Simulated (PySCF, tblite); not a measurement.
# C₆H₇BCl₂Ge: geometry, infrared bands and NMR shifts

Wanted: the infrared bands and NMR shifts of C₆H₇BCl₂Ge (`C=C1C=[CH][GeH2][CH]=C1B(Cl)Cl`), by calculation.

The runs use tblite 0.8.0 and PySCF 2.14.0, with density-fitted response routines of our own; the level of theory stands in each step. All values are computed, except where a source is named. Atoms are numbered from 0 throughout.

### 1 The starting structure

17 atoms, charge 0, multiplicity 1; geometry from: force field or distance geometry start.

Bonds of the start (Å): C0–C1 1.33, C1–C2 1.41, C2–C3 1.31, C3–Ge4 1.93, Ge4–C5 1.91, C5–C6 1.32, C6–B7 1.57, B7–Cl8 1.87, B7–Cl9 1.85, C6–C1 1.45, C0–H10 1.11, C0–H11 1.07, C2–H12 1.11, C3–H13 1.04, Ge4–H14 1.53, Ge4–H15 1.54, C5–H16 1.04.

### 2 Optimising the geometry with GFN2-xTB

The job: settings as JSON, then the geometry in Å.

```
{"job": {"kind": "relax", "xc": "GFN2-xTB", "basis": "xTB"}, "charge": 0, "multiplicity": 1}
C      0.679800     2.108100     0.019400
C      0.020700     0.961400     0.147400
C     -1.390600     0.969200     0.067200
C     -2.216800    -0.044500     0.161400
Ge    -1.494600    -1.800400     0.492800
C      0.383000    -1.445200     0.548000
C      0.839200    -0.216800     0.386700
B      2.393700    -0.030000     0.464900
Cl     3.418800    -1.005500     1.681200
Cl     3.323600     0.541200    -1.032700
H      0.134600     3.054500    -0.161200
H      1.742200     2.202000     0.075900
H     -1.888400     1.944700    -0.106600
H     -3.241900     0.087900     0.079900
H     -1.943600    -2.407600     1.824100
H     -1.819800    -2.681000    -0.726000
H      1.053000    -2.225900     0.717200
```

Started as:

```
$ OMP_NUM_THREADS=1 python probes_run.py task.json out
```

One launch serves the whole session: the jobs run in the order shown.

**Question.** This job is followed by: GFN2-xTB harmonic vibrations, gas phase; GIAO PBE0/pcSseg-1 NMR shielding, non-relativistic, gas phase. What will the session give for the following? strongest single infrared mode (GFN2-xTB); zero-point energy (GFN2-xTB); ¹³C shifts against TMS (PBE0/pcSseg-1); ¹H shifts against TMS (PBE0/pcSseg-1, means over atoms taken as alike); ⁷³Ge shifts against GeMe4 (PBE0/pcSseg-1); ¹¹B shifts against BF3·OEt2 (PBE0/pcSseg-1); ³⁵Cl shifts against HCl (PBE0/pcSseg-1, means over atoms taken as alike).

As calculated:

| quantity | value |
| --- | --- |
| strongest single infrared mode (GFN2-xTB) | 2006 cm⁻¹, 411 km/mol |
| zero-point energy (GFN2-xTB) | 66.5 kcal/mol |
| ¹³C shifts against TMS (PBE0/pcSseg-1) | 166.5, 156.2, 156.1, 149.4, 136.7, 128.5 ppm |
| ¹H shifts against TMS (PBE0/pcSseg-1, means over atoms taken as alike) | 7.77, 7.72, 6.42, 5.88, 5.64, 4.40 ppm |
| ⁷³Ge shifts against GeMe4 (PBE0/pcSseg-1) | -216 ppm |
| ¹¹B shifts against BF3·OEt2 (PBE0/pcSseg-1) | 54.1 ppm |
| ³⁵Cl shifts against HCl (PBE0/pcSseg-1, means over atoms taken as alike) | 262 ppm |

Relaxing lowered the energy by 0.716 eV in 119 steps; the close pair that moved most is B7–Cl8, from 1.866 to 1.722 Å. No mode is imaginary among the 45: a minimum at this level. The strongest single mode, at 2006 cm⁻¹, moves mainly H15 and H14. GFN2-xTB is a fitted tight-binding method: band positions and strengths are rough. Its intensities can rank the bands wrongly. At PBE0/pcSseg-1: Shielding is most anisotropic at Cl8, Cl9 (span 501 ppm, paramagnetic term -459 ppm). Spin-orbit coupling is left out, which matters for shieldings and couplings at and beside the heavy atoms.

Wall-clock, with 17 atoms in the input: PBE0/pcSseg-1 NMR shielding in PySCF, 92 s, on one thread of Arm Neoverse V1. The hosts were shared with other jobs, which can slow a run.
